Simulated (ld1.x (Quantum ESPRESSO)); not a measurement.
# Rb: generating and testing a TM potential

Do these settings give a usable potential? It is generated, then checked for transferability, scattering, ghosts and hardness.

Program: ld1.x (Quantum ESPRESSO) 7.5. Reference atom: PBE, scalar-relativistic, spherical and spin-unpolarised. All values are calculated.

**1. Starting point**

The settings as typed:

| Property | Result |
| --- | --- |
| element | rubidium (Rb, Z = 37) |
| type | norm-conserving Troullier–Martins (Kleinman–Bylander form) |
| frozen core | [Kr] |
| valence charge | 1 |
| reference configuration | 5s1 5p0 |
| partial waves | 5s (bound): rc 3.30 bohr; 5p (bound, empty): rc 3.35 bohr; 4d channel at 0.5 Ry: rc 3.55 bohr |
| local potential | the d channel |
| core correction | a·sin(br)/r model core inside 2.55 bohr |

The nodes and maxima of the atom's own shells, from an earlier all-electron run, set the scale for the radii.

All-electron outer shells of the reference configuration (PBE, scalar-relativistic, ld1.x):

```
shell  level (eV)  outermost node (bohr)  outermost maximum (bohr)
   4s      -31.89                   0.62                      1.25
   4p      -15.96                   0.64                      1.42
   5s       -2.23                   1.79                      4.38
   5p       -0.75                   2.21                      6.21
```

**2. Generation**

File Rb.in:

```
 &input
   title='Rb', zed=37., rel=1, dft='PBE', iswitch=3,
   config='[Kr] 4d-2 5s1 5p0',
   nld=3, rlderiv=3.85, eminld=-2.0, emaxld=5.0, deld=0.02
 /
 &inputp
   pseudotype=2, tm=.true., lloc=2,
   nlcc=.true., rcore=2.55,
   file_pseudopw='Rb.UPF', file_wfcaegen='ae.wfc', file_wfcncgen='nc.wfc', file_beta='beta', file_chi='chi'
 /
3
5S  1  0   1.00   0.00  3.30  3.30  0.0
5P  2  1   0.00   0.00  3.35  3.35  0.0
4D  3  2  -2.00   0.50  3.55  3.55  0.0
 &test
   configts(1)='5s1 5p0'
 /
```

The run is started by

```console
$ ld1.x < Rb.in > Rb.out
```

The output, Rb.out (without the banner and most projector matrices):

```text
     Program LD1 v.7.5
     --------------------------- All-electron run ----------------------------

     Rb
     scalar relativistic calculation

     atomic number is 37.00
     dft =PBE   lsd =0 sic =0 latt =0  beta=0.20 tr2=1.0E-14
     Exchange-correlation= PBE
                           (   1   4   3   4   0   0   0)
     mesh =1219 r(mesh) = 100.89517 a.u. xmin = -7.00 dx = 0.01250
     1 Ry =  13.60569312 eV, c = 137.03599908

     n l     nl                  e(Ry)          e(Ha)          e(eV)
     1 0     1S 1( 2.00)     -1104.9653      -552.4827    -15033.8190
     2 0     2S 1( 2.00)      -147.6027       -73.8014     -2008.2376
     2 1     2P 1( 6.00)      -130.8456       -65.4228     -1780.2446
     3 0     3S 1( 2.00)       -21.9027       -10.9513      -298.0010
     3 1     3P 1( 6.00)       -16.5281        -8.2640      -224.8757
     4 0     4S 1( 2.00)        -2.3441        -1.1720       -31.8931
     4 1     4P 1( 6.00)        -1.1733        -0.5867       -15.9639
     3 2     3D 1(10.00)        -7.6412        -3.8206      -103.9637
     5 0     5S 1( 1.00)        -0.1640        -0.0820        -2.2314
     5 1     5P 1( 0.00)        -0.0550        -0.0275        -0.7488

     final scf error:  3.4E-15 reached in  35 iterations

     Etot =   -5962.397269 Ry,   -2981.198635 Ha,  -81122.547526 eV

     Ekin =    6106.474080 Ry,    3053.237040 Ha,   83082.812402 eV
     Encl =  -14369.272565 Ry,   -7184.636283 Ha, -195503.912926 eV
     Eh   =    2501.730071 Ry,    1250.865036 Ha,   34037.771627 eV
     Exc  =    -201.328856 Ry,    -100.664428 Ha,   -2739.218628 eV

     normalization and overlap integrals

     s(1S/1S) =  1.000000  <r> =   0.0403  <r2> =    0.0022  r(max) =   0.0264
     s(2S/2S) =  1.000000  <r> =   0.1778  <r2> =    0.0373  r(max) =   0.1498
     s(2P/2P) =  1.000000  <r> =   0.1551  <r2> =    0.0294  r(max) =   0.1196
     s(3S/3S) =  1.000000  <r> =   0.5106  <r2> =    0.2994  r(max) =   0.4500
     s(3P/3P) =  1.000000  <r> =   0.5188  <r2> =    0.3145  r(max) =   0.4444
     s(4S/4S) =  1.000000  <r> =   1.4556  <r2> =    2.4173  r(max) =   1.2543
     s(4P/4P) =  1.000000  <r> =   1.7265  <r2> =    3.4651  r(max) =   1.4213
     s(3D/3D) =  1.000000  <r> =   0.5253  <r2> =    0.3382  r(max) =   0.3922
     s(5S/5S) =  1.000000  <r> =   5.2464  <r2> =   31.6785  r(max) =   4.3780
     s(5P/5P) =  1.000000  <r> =   7.6044  <r2> =   66.9191  r(max) =   6.2126

     ------------------------ End of All-electron run ------------------------

     --------------------- Generating NC pseudopotential ---------------------

      Generating local pot.: lloc=2, matching radius rcloc =   3.5500

      Computing core charge for nlcc:

       r > 2.56 : true rho core
       r < 2.56 : rho core = a sin(br)/r    a=   1.22  b=   1.05

      Integrated core pseudo-charge :   3.90

      Wfc   5S  rcut= 3.284  Using Troullier-Martins method

      Wfc   5P  rcut= 3.367  Using Troullier-Martins method

     ------------------- End of pseudopotential generation -------------------

     [... the all-electron block is printed once more ...]


     Computing logarithmic derivative in   3.83954
     Computing logarithmic derivative in   3.83954
     Computing the partial wave expansion
     R is outside the sphere for l=    0 j= 0.00
     R is outside the sphere for l=    1 j= 0.00
       no projector for channel:   2

     ---------------------- Testing the pseudopotential ----------------------

     Rb
     scalar relativistic calculation

     atomic number is 37.00   valence charge is  1.00
     dft =PBE   lsd =0 sic =0 latt =0  beta=0.20 tr2=1.0E-14
     mesh =1219 r(mesh) = 100.89517 xmin = -7.00 dx = 0.01250

     n l     nl             e AE (Ry)        e PS (Ry)    De AE-PS (Ry)
     1 0     5S   1( 1.00)       -0.16400       -0.16400       -0.00000
     2 1     5P   1( 0.00)       -0.05503       -0.05503       -0.00000

     eps = 3.0E-16  iter =  3

     Etot =   -5962.397269 Ry,   -2981.198635 Ha,  -81122.547526 eV
     Etotps =    -2.657268 Ry,      -1.328634 Ha,     -36.153967 eV

     Ekin =       0.091672 Ry,       0.045836 Ha,       1.247266 eV
     Encl =      -0.569449 Ry,      -0.284725 Ha,      -7.747753 eV
     Ehrt =       0.171991 Ry,       0.085996 Ha,       2.340059 eV
     Ecxc =      -2.577543 Ry,      -1.288772 Ha,     -35.069265 eV
     (Ecc =      -2.350772 Ry,      -1.175386 Ha,     -31.983889 eV)
     Epseu=       0.226062 Ry,       0.113031 Ha,       3.075726 eV

     ---------------------- End of pseudopotential test ----------------------
```

Wall time 0.66 s (1 thread of Neoverse-V2, shared host). (Generation and the later configuration tests together.)

All-electron and pseudo partial waves u(r) = r·R(r), from the program's wave files:

| r (bohr) | 5p AE | 5p PS |
| --- | --- | --- |
| 0.178 | -0.0061 | 0.0066 |
| 0.355 | 0.0726 | 0.0247 |
| 0.533 | 0.0387 | 0.0494 |
| 0.710 | -0.0317 | 0.0741 |
| 0.888 | -0.0909 | 0.0930 |
| 1.065 | -0.1256 | 0.1028 |
| 1.243 | -0.1372 | 0.1035 |
| 1.420 | -0.1305 | 0.0979 |
| 1.598 | -0.1107 | 0.0897 |
| 1.775 | -0.0828 | 0.0822 |
| 1.953 | -0.0500 | 0.0773 |
| 2.130 | -0.0151 | 0.0764 |
| 2.308 | 0.0206 | 0.0803 |
| 2.485 | 0.0555 | 0.0898 |
| 2.662 | 0.0892 | 0.1053 |
| 2.840 | 0.1215 | 0.1269 |
| 3.018 | 0.1519 | 0.1529 |
| 3.195 | 0.1802 | 0.1803 |
| 3.373 | 0.2066 | 0.2066 |
| 3.550 | 0.2309 | 0.2309 |
| 3.728 | 0.2534 | 0.2534 |
| 3.905 | 0.2739 | 0.2739 |
| 4.083 | 0.2928 | 0.2928 |
| 4.260 | 0.3099 | 0.3099 |
| 4.438 | 0.3255 | 0.3255 |
| 4.615 | 0.3392 | 0.3392 |

**3. Testing the new file in other configurations**

File Rb.test.in:

```
 &input
   title='Rb', zed=37., rel=1, dft='PBE', iswitch=2,
   config='[Kr] 4d-2 5s1 5p0'
 /
 &test
   file_pseudo='Rb.UPF', nconf=3,
   configts(1)='5s1 5p0',
   configts(2)='5s0.5 5p0',
   configts(3)='5s0 5p1'
 /
```

The run is started by

```console
$ ld1.x < Rb.test.in > Rb.test.out
```

Rb.test.out, the pseudopotential blocks:

```text
     ---------------------- Testing the pseudopotential ----------------------

     Rb
     scalar relativistic calculation

     atomic number is 37.00   valence charge is  1.00
     dft =PBE   lsd =0 sic =0 latt =0  beta=0.20 tr2=1.0E-14
     mesh =1219 r(mesh) = 100.89517 xmin = -7.00 dx = 0.01250

     n l     nl             e AE (Ry)        e PS (Ry)    De AE-PS (Ry)
     1 0     5S   1( 1.00)       -0.16400       -0.16400       -0.00000
     2 1     5P   1( 0.00)       -0.05503       -0.05503       -0.00000

     eps = 5.2E-17  iter =  3

     Etot =   -5962.397269 Ry,   -2981.198635 Ha,  -81122.547526 eV
     Etotps =    -2.657268 Ry,      -1.328634 Ha,     -36.153967 eV

     Ekin =       0.091672 Ry,       0.045836 Ha,       1.247266 eV
     Encl =      -0.569449 Ry,      -0.284725 Ha,      -7.747753 eV
     Ehrt =       0.171991 Ry,       0.085996 Ha,       2.340059 eV
     Ecxc =      -2.577543 Ry,      -1.288772 Ha,     -35.069265 eV
     (Ecc =      -2.350772 Ry,      -1.175386 Ha,     -31.983889 eV)
     Epseu=       0.226062 Ry,       0.113031 Ha,       3.075726 eV

     ---------------------- End of pseudopotential test ----------------------

     ---------------------- Testing the pseudopotential ----------------------

     Rb
     [...]
     n l     nl             e AE (Ry)        e PS (Ry)    De AE-PS (Ry)
     1 0     5S   1( 0.50)       -0.30291       -0.30359        0.00067
     2 1     5P   1( 0.00)       -0.16522       -0.16550        0.00028

     eps = 5.0E-15  iter =  4

     Etot =   -5962.281266 Ry,   -2981.140633 Ha,  -81120.969215 eV
     Etotps =    -2.541145 Ry,      -1.270573 Ha,     -34.574046 eV
     dEtot_ae =       0.116004 Ry
     dEtot_ps =       0.116122 Ry,   Delta E=      -0.000118 Ry

     [...]
     ---------------------- End of pseudopotential test ----------------------

     ---------------------- Testing the pseudopotential ----------------------

     Rb
     [...]
     n l     nl             e AE (Ry)        e PS (Ry)    De AE-PS (Ry)
     1 0     5S   1( 0.00)       -0.21400       -0.21487        0.00086
     2 1     5P   1( 1.00)       -0.09887       -0.09892        0.00005

     eps = 6.6E-15  iter =  7

     Etot =   -5962.285541 Ry,   -2981.142770 Ha,  -81121.027377 eV
     Etotps =    -2.545135 Ry,      -1.272567 Ha,     -34.628320 eV
     dEtot_ae =       0.111729 Ry
     dEtot_ps =       0.112133 Ry,   Delta E=      -0.000404 Ry

     [...]
     ---------------------- End of pseudopotential test ----------------------
```

Excitation and ionisation energies from 5s1 5p0, with the error of the potential.

```tsv
valence configuration	charge	ΔE all-electron (eV)	error AE − PS (meV)
5s0.5 5p0	+0.5	1.578	-1.6
5s0 5p1	0	1.520	-5.5
```

**4. Does it scatter like the atom?**

Taken from the files of the generation run. The phase is arctan(r·u′/u) with u = r·R, unwrapped, with energies in Ry. A pole is an energy at which the radial function vanishes at the test radius. The pseudo phase is shifted by a multiple of π to meet the all-electron one at the reference energy. Levels narrower than the energy grid can be missing from the poles. The last column is the largest difference on the grid between −1 and +1 Ry.

| channel | radius (bohr) | reference (Ry) | poles AE | poles PS | window around the reference with phases within 0.05 rad (Ry) | largest difference near zero (rad) |
| --- | --- | --- | --- | --- | --- | --- |
| s | 3.84 | -0.16 | 1.09 | 0.55, 1.62 | below 0.3 | 2.974 |
| p | 3.84 | -0.06 | -1.13, 1.79 | 1.75 | -0.9 to 0.3 | 0.079 |
| d | 3.84 | 0.50 | 0.53, 3.20 | 0.52, 1.31 | 0.4 to 0.6 | 2.895 |

Phases (rad) along the scan:

| E (Ry) | s AE | s PS | p AE | p PS |
| --- | --- | --- | --- | --- |
| -2.00 | 1.376 | 1.367 | 1.366 | -1.737 |
| -1.52 | 1.332 | 1.328 | 1.305 | -1.765 |
| -1.04 | 1.260 | 1.257 | -1.713 | -1.807 |
| -0.56 | 1.078 | 1.075 | -1.870 | -1.883 |
| -0.08 | 0.038 | 0.036 | -2.085 | -2.085 |
| 0.40 | -1.292 | -1.363 | -3.184 | -3.262 |
| 0.88 | -1.522 | -4.496 | -4.394 | -4.433 |
| 1.36 | -1.623 | -4.673 | -4.623 | -4.640 |
| 1.84 | -1.712 | -4.739 | -4.721 | -4.726 |
| 2.32 | -1.856 | -4.786 | -4.795 | -4.784 |
| 2.80 | -2.449 | -4.831 | -4.884 | -4.841 |
| 3.28 | -4.197 | -4.885 | -5.088 | -4.917 |
| 3.76 | -4.518 | -4.965 | -6.416 | -5.063 |
| 4.24 | -4.617 | -5.120 | -7.536 | -5.555 |
| 4.72 | -4.669 | -5.580 | -7.712 | -7.058 |

**5. Cutoff and ghost test in a Bessel basis**

This step uses the generator's waves and projectors in a separate script. Basis: spherical Bessel functions vanishing at 20 bohr, q² up to the cutoff; potential fixed at the reference.

All-electron valence levels (Ry): 5s -0.1640, 5p -0.0550. The lowest levels of each channel (Ry) by cutoff; the last column sums, over occupied levels, occupation times the distance from the level at 400 Ry. A positive value at high cutoff is not a bound level.

| cutoff (Ry) | s #1 | s #2 | p #1 | p #2 | d #1 | f #1 | Σ f·Δε (mRy) |
| --- | --- | --- | --- | --- | --- | --- | --- |
| 6 | -6.4608 | -0.1636 | -0.2170 | 0.0048 | -0.0975 | 0.0801 | 0.8 |
| 8 | -7.3232 | -0.1642 | -0.6775 | -0.0351 | -0.1314 | 0.0798 | 0.2 |
| 10 | -8.0123 | -0.1642 | -1.1992 | -0.0493 | -0.1369 | 0.0795 | 0.2 |
| 400 | -10.0538 | -0.1644 | -3.4832 | -0.0547 | -0.2412 | 0.0785 | 0.0 |

The sum stays within 10 mRy from 6 Ry or less and within 1 mRy from 6 Ry or less. The sum leaves out empty levels, which can need more. Ghost test: ghost states, bound below the all-electron valence or empty levels of the same l: s at -136.8 eV, p at -47.4 eV, d at -3.3 eV.

**6. Outcome**

```
                                                quantity                                           value
               cutoffs for 10 and 1 mRy, occupied levels                   6 Ry or less and 6 Ry or less
                                            bound ghosts  s at -136.79 eV, p at -47.39 eV, d at -3.28 eV
                            largest test error (AE − PS)                           -5.5 meV, for 5s0 5p1
largest phase difference near zero energy, channels read                                       2.974 rad
```

A bound ghost (s, p, d) makes it unfit for use: electrons can fall into a state that the atom doesn't have. The worst unpolarised test, 5s0 5p1, is off by 5.5 meV on 1.5 eV; by total energies transferability rates as good. Atomic tests can pass in spite of a ghost, since they solve only for the levels asked. It counts as soft on the atom at that tolerance, with 6 Ry or less needed at the looser tolerance. That counts occupied waves only; other projectors can need more. Near zero energy the largest phase difference among the channels read is 2.97 rad, in the s channel. A step near π is an extra or missing state, not a misfit of shape. In the d channel the atom's pole at 3.20 Ry sits lower, at 1.31 Ry, in the pseudo curve. The pseudo curves have a pole with no partner nearby in the atom's: s at 0.55 Ry. At positive energy that is a spurious or a displaced resonance. All of this concerns the isolated atom, not yet a solid.
